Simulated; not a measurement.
**CuSnF6: two electronic states of one cell**

Aim: solve CuSnF6 (a strained cell with displaced atoms) from each of its saved states, at one geometry and mesh, and see which is lowest and how they differ.

Computed, not measured: unnamed code, DFT, PBE, with U_eff = 2.38 eV on Cu d, plane waves, PAW.

**1. The system as given**

Cell: a = 5.018 Å, b = 5.020 Å, c = 5.235 Å, α = 62.70°, β = 89.77°, γ = 59.56°. First neighbours, in Å: F1: 1 Sn at 1.56, 1 Cu at 2.22; F2: 1 Sn at 1.69, 1 Cu at 2.25; F3: 1 Sn at 2.13, 1 Cu at 2.14; F4: 1 Sn at 1.86, 1 Cu at 2.44; F5: 1 Sn at 1.98; F6: 1 Sn at 1.78; Cu7: 4 F at 2.14 to 2.44; Sn8: 6 F at 1.56 to 2.13.

Its coordinates follow in the input file.

The states: A, Cu7 up (collinear spin); B, no atom with a moment over 0.3 μB (no spin polarisation). Each run reads its own saved solution as saved_state.

**2. Run from state A**

Input file input.yaml:

```yaml
crystal:
  lattice:
    - [2.49141, 4.355262, -0.001208]
    - [-2.493427, 4.356427, -0.054808]
    - [-2.444622, 1.423486, 4.405392]
  atoms:
    - { symbol: F, position: [0.375135, 0.583681, 0.211357] }
    - { symbol: F, position: [0.012354, 0.173618, 0.215524] }
    - { symbol: F, position: [0.785379, 0.760452, 0.242536] }
    - { symbol: F, position: [0.646087, 0.402169, 0.78834] }
    - { symbol: F, position: [0.015068, 0.794988, 0.761389] }
    - { symbol: F, position: [0.211117, 0.211994, 0.795854] }
    - { symbol: Cu, position: [0.481379, 0.027097, 0.452484] }
    - { symbol: Sn, position: [0.052039, 0.97059, 0.020941] }
kpoints:
  mp_grid: { grid: [4, 5, 4], shift: [0.5, 0.5, 0.5] }
magnetization:
  spin_polarized: true
scf:
  occupations: { method: fermi_dirac }
  lower_state_search: "off"
  max_iter: 200
hamiltonian:
  pseudopotentials: { kind: paw }
  xc: pbe
  hubbard:
    projectors: all-electron-ortho-atomic
    sites: [{ species: Cu, l: d, u_eff: 2.38 }]
basis:
  ecutwfc: 420
  fft_grid_basis: typed
output:
  forces: true
  stress: true
  eigenvalues: true
  bader: true
  populations: true
  elf: true
  write_potential: true
  volumetric_format: npy
  dos:
    e_range: [-12, 8]
    de: 0.05
    projected: { site_lists: { Cu: [Cu], F: [F], Sn: [Sn] } }
checkpoint:
  read: saved_state
```

**4. Run from state B**

input.yaml, as its differences from that of step 2:

```diff
@@ -17,3 +17,3 @@
 magnetization:
-  spin_polarized: true
+  spin_polarized: false
 scf:
```

(Steps that only read results are left out.)

**Question.** What will these runs give? Wanted: for each run, free energy; largest site moment; size of the net moment; gap; pressure; largest force.

**Answer**, as computed:

| state | free energy (meV/atom) | largest site moment (μB) | size of the net moment (μB/cell) | gap (eV) | pressure (GPa) | largest force (eV/Å) | SCF cycles |
| --- | --- | --- | --- | --- | --- | --- | --- |
| A | 0.0 | 0.66 | 0.97 | 0.48 | 43.4 | 24.02 | 14 |
| B | 36.6 | – | – | metal | 44.0 | 23.93 | 13 |

What this shows: State A lies lowest, 36.6 meV per atom under state B. They differ in kind: A is gapped, B is a metal. At the same volume their pressures differ by 0.6 GPa. Not all runs allow spin: where it is off, the gap in energy is mostly the cost of forbidding moments, not two ends of one search.

Keep in mind: an odd count of electrons without spin polarisation forces a partly filled band; atoms or cell far from equilibrium; the k mesh is coarse if the cell is a metal.

Cost: of two timed runs behind this (inputs of 8 atoms), the shorter took 1.8 min of wall time and the longer 3.1 min, on one thread (processor not recorded). The program was a development build.
